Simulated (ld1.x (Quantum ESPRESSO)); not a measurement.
# C: generating and testing a TM potential

Do these settings give a usable potential? It is generated, then checked for transferability, scattering, ghosts and hardness.

Program: ld1.x (Quantum ESPRESSO) 7.5. Reference atom: PBE, scalar-relativistic, spherical and spin-unpolarised. All values are calculated.

## (1) The atom and the settings

The settings as typed:

| Property | Result |
| --- | --- |
| element | carbon (C, Z = 6) |
| type | norm-conserving Troullier–Martins (Kleinman–Bylander form) |
| frozen core | [He] |
| valence charge | 4 |
| reference configuration | 2s2 2p2 |
| partial waves | 2p (bound): rc 1.50 bohr; 2s (bound): rc 0.80 bohr |
| local potential | the s channel |
| core correction | Bessel-smoothed model core, default radius (core density twice the valence density) |

The outer shells as boxes (Hund's rule for the drawing; the calculation is spin-unpolarised):

```
[He] core
2s [↑↓]
2p [↑ ][↑ ][  ]
```

An earlier all-electron run gives the scale for the radii.

All-electron outer shells of the reference configuration (PBE, scalar-relativistic, ld1.x):

```json
{"shell": "1s", "level (eV)": "-273.38", "outermost node (bohr)": "–", "outermost maximum (bohr)": "0.17"}
{"shell": "2s", "level (eV)": "-13.75", "outermost node (bohr)": "0.38", "outermost maximum (bohr)": "1.22"}
{"shell": "2p", "level (eV)": "-5.29", "outermost node (bohr)": "–", "outermost maximum (bohr)": "1.20"}
```

## (2) The generation run

File C.in:

```
 &input
   title='C', zed=6., rel=1, dft='PBE', iswitch=3,
   config='[He] 2s2 2p2',
   nld=2, rlderiv=1.65, eminld=-3.0, emaxld=5.0, deld=0.02
 /
 &inputp
   pseudotype=2, tm=.true., lloc=0,
   nlcc=.true., new_core_ps=.true.,
   file_pseudopw='C.UPF', file_wfcaegen='ae.wfc', file_wfcncgen='nc.wfc', file_beta='beta', file_chi='chi'
 /
2
2P  2  1   2.00   0.00  1.50  1.50  0.0
2S  1  0   2.00   0.00  0.80  0.80  0.0
 &test
   configts(1)='2s2 2p2'
 /
```

Started as:

```
ld1.x < C.in > C.out
```

The output, C.out (without the banner and most projector matrices):

```text
     Program LD1 v.7.5
     --------------------------- All-electron run ----------------------------

     C
     scalar relativistic calculation

     atomic number is  6.00
     dft =PBE   lsd =0 sic =0 latt =0  beta=0.20 tr2=1.0E-14
     Exchange-correlation= PBE
                           (   1   4   3   4   0   0   0)
     mesh =1073 r(mesh) = 100.30751 a.u. xmin = -7.00 dx = 0.01250
     1 Ry =  13.60569312 eV, c = 137.03599908

     n l     nl                  e(Ry)          e(Ha)          e(eV)
     1 0     1S 1( 2.00)       -20.0931       -10.0465      -273.3801
     2 0     2S 1( 2.00)        -1.0107        -0.5053       -13.7509
     2 1     2P 1( 2.00)        -0.3885        -0.1942        -5.2856

     final scf error:  7.5E-15 reached in  29 iterations

     Etot =     -75.529949 Ry,     -37.764975 Ha,   -1027.637314 eV

     Ekin =      75.328024 Ry,      37.664012 Ha,    1024.889976 eV
     Encl =    -176.093472 Ry,     -88.046736 Ha,   -2395.873743 eV
     Eh   =      35.391585 Ry,      17.695793 Ha,     481.527051 eV
     Exc  =     -10.156087 Ry,      -5.078043 Ha,    -138.180598 eV

     normalization and overlap integrals

     s(1S/1S) =  1.000000  <r> =   0.2706  <r2> =    0.0993  r(max) =   0.1730
     s(2S/2S) =  1.000000  <r> =   1.5715  <r2> =    2.9912  r(max) =   1.2162
     s(2P/2P) =  1.000000  <r> =   1.7999  <r2> =    4.2589  r(max) =   1.2011

     ------------------------ End of All-electron run ------------------------

     --------------------- Generating NC pseudopotential ---------------------

      Generating local pot.: lloc=0, matching radius rcloc =   0.8000

      Computing core charge for nlcc:

       r > 0.52 : true rho core
      Core charge pseudized with two Bessel functions
      Integrated core pseudo-charge :   1.16

      Wfc   2P  rcut= 1.504  Using Troullier-Martins method

     ------------------- End of pseudopotential generation -------------------

     [... the all-electron block is printed once more ...]


     Computing logarithmic derivative in   1.65204
     Computing logarithmic derivative in   1.65204
     Computing the partial wave expansion
       no projector for channel:   0
     R is outside the sphere for l=    1 j= 0.00

     ---------------------- Testing the pseudopotential ----------------------

     C
     scalar relativistic calculation

     atomic number is  6.00   valence charge is  4.00
     dft =PBE   lsd =0 sic =0 latt =0  beta=0.20 tr2=1.0E-14
     mesh =1073 r(mesh) = 100.30751 xmin = -7.00 dx = 0.01250

     n l     nl             e AE (Ry)        e PS (Ry)    De AE-PS (Ry)
     1 0     2S   1( 2.00)       -1.01067       -1.01066       -0.00001
     2 1     2P   1( 2.00)       -0.38849       -0.38849        0.00000

     eps = 5.0E-15  iter = 18

     Etot =     -75.529949 Ry,     -37.764975 Ha,   -1027.637314 eV
     Etotps =   -13.355407 Ry,      -6.677704 Ha,    -181.709575 eV

     Ekin =       6.344191 Ry,       3.172095 Ha,      86.317114 eV
     Encl =     -20.576944 Ry,     -10.288472 Ha,    -279.963589 eV
     Ehrt =       8.742777 Ry,       4.371388 Ha,     118.951538 eV
     Ecxc =      -5.569918 Ry,      -2.784959 Ha,     -75.782589 eV
     (Ecc =      -2.571609 Ry,      -1.285804 Ha,     -34.988520 eV)
     Epseu=      -2.295513 Ry,      -1.147757 Ha,     -31.232048 eV

     ---------------------- End of pseudopotential test ----------------------
```

Wall time 0.62 s (1 thread of Neoverse-V2, shared host). This counts the later configuration tests of the new file too.

All-electron and pseudo partial waves u(r) = r·R(r), from the program's wave files:

```tsv
r (bohr)	2s AE	2s PS
0.075	-0.2935	0.0596
0.150	-0.3486	0.1167
0.225	-0.2801	0.1690
0.300	-0.1526	0.2161
0.375	-0.0033	0.2605
0.450	0.1471	0.3078
0.525	0.2872	0.3652
0.600	0.4115	0.4377
0.675	0.5182	0.5225
0.750	0.6070	0.6071
0.825	0.6782	0.6782
0.900	0.7330	0.7330
0.975	0.7728	0.7728
1.050	0.7996	0.7996
1.125	0.8150	0.8150
1.200	0.8207	0.8207
1.275	0.8182	0.8182
1.350	0.8091	0.8091
1.425	0.7945	0.7945
1.500	0.7757	0.7757
1.575	0.7534	0.7534
1.650	0.7287	0.7287
1.725	0.7021	0.7021
1.800	0.6742	0.6742
1.875	0.6456	0.6456
1.950	0.6166	0.6166
```

## (3) Transferability test

File C.test.in:

```
 &input
   title='C', zed=6., rel=1, dft='PBE', iswitch=2,
   config='[He] 2s2 2p2'
 /
 &test
   file_pseudo='C.UPF', nconf=8,
   configts(1)='2s2 2p2',
   configts(2)='2s2 2p1',
   configts(3)='2s2 2p0',
   configts(4)='2s1 2p0',
   configts(5)='2s1 2p2',
   configts(6)='2s1 2p3',
   configts(7)='2s2 2p2.3',
   configts(8)='2s2 2p1.5'
 /
```

Started as:

```
ld1.x < C.test.in > C.test.out
```

C.test.out, the pseudopotential blocks:

```text
     ---------------------- Testing the pseudopotential ----------------------

     C
     scalar relativistic calculation

     atomic number is  6.00   valence charge is  4.00
     dft =PBE   lsd =0 sic =0 latt =0  beta=0.20 tr2=1.0E-14
     mesh =1073 r(mesh) = 100.30751 xmin = -7.00 dx = 0.01250

     n l     nl             e AE (Ry)        e PS (Ry)    De AE-PS (Ry)
     1 0     2S   1( 2.00)       -1.01067       -1.01066       -0.00001
     2 1     2P   1( 2.00)       -0.38849       -0.38849        0.00000

     eps = 4.9E-15  iter = 18

     Etot =     -75.529950 Ry,     -37.764975 Ha,   -1027.637315 eV
     Etotps =   -13.355407 Ry,      -6.677704 Ha,    -181.709575 eV

     Ekin =       6.344191 Ry,       3.172095 Ha,      86.317114 eV
     Encl =     -20.576944 Ry,     -10.288472 Ha,    -279.963589 eV
     Ehrt =       8.742777 Ry,       4.371388 Ha,     118.951538 eV
     Ecxc =      -5.569918 Ry,      -2.784959 Ha,     -75.782589 eV
     (Ecc =      -2.571609 Ry,      -1.285804 Ha,     -34.988520 eV)
     Epseu=      -2.295513 Ry,      -1.147757 Ha,     -31.232048 eV

     ---------------------- End of pseudopotential test ----------------------

     ---------------------- Testing the pseudopotential ----------------------

     C
     [...]
     n l     nl             e AE (Ry)        e PS (Ry)    De AE-PS (Ry)
     1 0     2S   1( 2.00)       -1.89321       -1.89265       -0.00055
     2 1     2P   1( 1.00)       -1.24984       -1.24764       -0.00220

     eps = 5.3E-15  iter =  8

     Etot =     -74.731642 Ry,     -37.365821 Ha,   -1016.775790 eV
     Etotps =   -12.557772 Ry,      -6.278886 Ha,    -170.857186 eV
     dEtot_ae =       0.798307 Ry
     dEtot_ps =       0.797636 Ry,   Delta E=       0.000671 Ry

     [...]
     ---------------------- End of pseudopotential test ----------------------

     ---------------------- Testing the pseudopotential ----------------------

     C
     [...]
     n l     nl             e AE (Ry)        e PS (Ry)    De AE-PS (Ry)
     1 0     2S   1( 2.00)       -2.96779       -2.96156       -0.00624  !
     2 1     2P   1( 0.00)       -2.33472       -2.32064       -0.01408  !

     eps = 2.6E-15  iter = 12

     Etot =     -72.956190 Ry,     -36.478095 Ha,    -992.619534 eV
     Etotps =   -10.789151 Ry,      -5.394575 Ha,    -146.793873 eV
     dEtot_ae =       2.573759 Ry
     dEtot_ps =       2.566257 Ry,   Delta E=       0.007503 Ry

     [...]
     ---------------------- End of pseudopotential test ----------------------

     ---------------------- Testing the pseudopotential ----------------------

     C
     [...]
     n l     nl             e AE (Ry)        e PS (Ry)    De AE-PS (Ry)
     1 0     2S   1( 1.00)       -4.12371       -4.11332       -0.01039  !
     2 1     2P   1( 0.00)       -3.53554       -3.50782       -0.02772  !

     eps = 6.1E-18  iter =  9

     Etot =     -69.413985 Ry,     -34.706993 Ha,    -944.425378 eV
     Etotps =    -7.255229 Ry,      -3.627614 Ha,     -98.712415 eV
     dEtot_ae =       6.115964 Ry
     dEtot_ps =       6.100179 Ry,   Delta E=       0.015786 Ry

     [...]
     ---------------------- End of pseudopotential test ----------------------

     ---------------------- Testing the pseudopotential ----------------------

     C
     [...]
     n l     nl             e AE (Ry)        e PS (Ry)    De AE-PS (Ry)
     1 0     2S   1( 1.00)       -1.90007       -1.90039        0.00032
     2 1     2P   1( 2.00)       -1.25670       -1.25715        0.00045

     eps = 1.3E-15  iter =  9

     Etot =     -74.088243 Ry,     -37.044121 Ha,   -1008.021894 eV
     Etotps =   -11.913615 Ry,      -5.956807 Ha,    -162.092986 eV
     dEtot_ae =       1.441707 Ry
     dEtot_ps =       1.441793 Ry,   Delta E=      -0.000086 Ry

     [...]
     ---------------------- End of pseudopotential test ----------------------

     ---------------------- Testing the pseudopotential ----------------------

     C
     [...]
     n l     nl             e AE (Ry)        e PS (Ry)    De AE-PS (Ry)
     1 0     2S   1( 1.00)       -1.04376       -1.04309       -0.00067
     2 1     2P   1( 3.00)       -0.41985       -0.42026        0.00041

     eps = 6.6E-16  iter = 11

     Etot =     -74.906837 Ry,     -37.453419 Ha,   -1019.159437 eV
     Etotps =   -12.732832 Ry,      -6.366416 Ha,    -173.239006 eV
     dEtot_ae =       0.623112 Ry
     dEtot_ps =       0.622575 Ry,   Delta E=       0.000537 Ry

     [...]
     ---------------------- End of pseudopotential test ----------------------

     ---------------------- Testing the pseudopotential ----------------------

     C
     [...]
     n l     nl             e AE (Ry)        e PS (Ry)    De AE-PS (Ry)
     1 0     2S   1( 2.00)       -0.79555       -0.79544       -0.00011
     2 1     2P   1( 2.30)       -0.18408       -0.18412        0.00003

     eps = 9.6E-15  iter = 16

     Etot =     -75.615089 Ry,     -37.807544 Ha,   -1028.795691 eV
     Etotps =   -13.440558 Ry,      -6.720279 Ha,    -182.868114 eV
     dEtot_ae =      -0.085139 Ry
     dEtot_ps =      -0.085151 Ry,   Delta E=       0.000012 Ry

     [...]
     ---------------------- End of pseudopotential test ----------------------

     ---------------------- Testing the pseudopotential ----------------------

     C
     [...]
     n l     nl             e AE (Ry)        e PS (Ry)    De AE-PS (Ry)
     1 0     2S   1( 2.00)       -1.42412       -1.42413        0.00001
     2 1     2P   1( 1.50)       -0.78795       -0.78746       -0.00049

     eps = 4.6E-15  iter = 18

     Etot =     -75.238653 Ry,     -37.619327 Ha,   -1023.674027 eV
     Etotps =   -13.064192 Ry,      -6.532096 Ha,    -177.747387 eV
     dEtot_ae =       0.291296 Ry
     dEtot_ps =       0.291216 Ry,   Delta E=       0.000081 Ry

     [...]
     ---------------------- End of pseudopotential test ----------------------
```

Energies count from the reference configuration 2s2 2p2; the error is all-electron less pseudo.

```csv
valence configuration,charge,ΔE all-electron (eV),error AE − PS (meV)
2s2 2p1,+1,10.862,+9.1
2s2 2p0,+2,35.018,+102
2s1 2p0,+3,83.212,+215
2s1 2p2,+1,19.615,-1.2
2s1 2p3,0,8.478,+7.3
2s2 2p2.3,-0.3,-1.158,+0.2
2s2 2p1.5,+0.5,3.963,+1.1
```

## (4) Scattering by logarithmic derivatives

Taken from the files of the generation run. The phase is arctan(r·u′/u) with u = r·R, unwrapped, with energies in Ry. A pole is an energy at which the radial function vanishes at the test radius. The pseudo phase is shifted by a multiple of π to meet the all-electron one at the reference energy. Levels narrower than the energy grid can be missing from the poles. The last column is the largest difference on the grid between −1 and +1 Ry.

| channel | radius (bohr) | reference (Ry) | poles AE | poles PS | window around the reference with phases within 0.05 rad (Ry) | largest difference near zero (rad) |
| --- | --- | --- | --- | --- | --- | --- |
| s | 1.65 | -1.01 | 1.50 | 1.47 | the whole range | 0.002 |
| p | 1.65 | -0.39 | 1.61 | 1.64 | below 4.9 | 0.002 |

Phases (rad) along the scan:

```tsv
E (Ry)	s AE	s PS	p AE	p PS
-3.00	1.005	1.004	1.152	1.153
-2.52	0.864	0.863	1.093	1.094
-2.04	0.606	0.605	1.003	1.004
-1.56	0.107	0.107	0.849	0.851
-1.08	-0.571	-0.571	0.544	0.545
-0.60	-1.031	-1.031	-0.089	-0.088
-0.12	-1.269	-1.270	-0.823	-0.822
0.36	-1.403	-1.405	-1.215	-1.214
0.84	-1.490	-1.492	-1.408	-1.405
1.32	-1.552	-1.555	-1.520	-1.517
1.80	-1.600	-1.604	-1.598	-1.594
2.28	-1.640	-1.646	-1.659	-1.653
2.76	-1.676	-1.684	-1.713	-1.704
3.24	-1.711	-1.721	-1.765	-1.752
3.72	-1.746	-1.760	-1.820	-1.803
4.20	-1.783	-1.804	-1.885	-1.859
4.68	-1.825	-1.855	-1.967	-1.927
```

## (5) Cutoff and ghost test in a Bessel basis

This step uses the generator's waves and projectors in a separate script. Basis: spherical Bessel functions vanishing at 20 bohr, q² up to the cutoff; potential fixed at the reference.

All-electron valence levels (Ry): 2p -0.3885, 2s -1.0107. The lowest levels of each channel (Ry) by cutoff; the last column sums, over occupied levels, occupation times the distance from the level at 400 Ry. A positive value at high cutoff is not a bound level.

```tsv
cutoff (Ry)	p #1	s #1	d #1	f #1	Σ f·Δε (mRy)
8	-0.1665	-0.9093	0.0727	0.1172	646.6
21	-0.3241	-0.9713	0.0727	0.1172	207.6
45	-0.3873	-0.9859	0.0727	0.1172	51.9
90	-0.3885	-1.0047	0.0727	0.1172	12.0
100	-0.3885	-1.0069	0.0727	0.1172	7.5
160	-0.3885	-1.0091	0.0727	0.1172	3.1
230	-0.3885	-1.0104	0.0727	0.1172	0.5
300	-0.3885	-1.0105	0.0727	0.1172	0.2
400	-0.3885	-1.0106	0.0727	0.1172	0.0
```

The sum stays within 10 mRy from 100 Ry and within 1 mRy from 230 Ry. The sum leaves out empty levels, which can need more. Ghost test: no level below the all-electron spectrum of its channel (p, s, d, f tested).

## (6) Summary of results

| quantity | value |
| --- | --- |
| cutoffs for 10 and 1 mRy, occupied levels | 100 Ry and 230 Ry |
| bound ghosts | none found |
| largest test error (AE − PS) | +215 meV, for 2s1 2p0 |
| largest phase difference near zero energy, channels read | 0.002 rad |

The worst unpolarised test, 2s1 2p0, is off by 215 meV on 83.2 eV; by total energies transferability rates as fair for so large an energy. That test lies far up in energy; among those under 40 eV, nearer to bonding, the largest error is 102 meV. It counts as hard, with 100 Ry needed at the looser tolerance. The slowest occupied level is 2s: taken alone it needs 200 Ry to come within 1 mRy, against 50 Ry for 2p. It is free of bound ghosts as far as tested. Near zero energy the phases of the channels with partial waves agree within 0.002 rad.
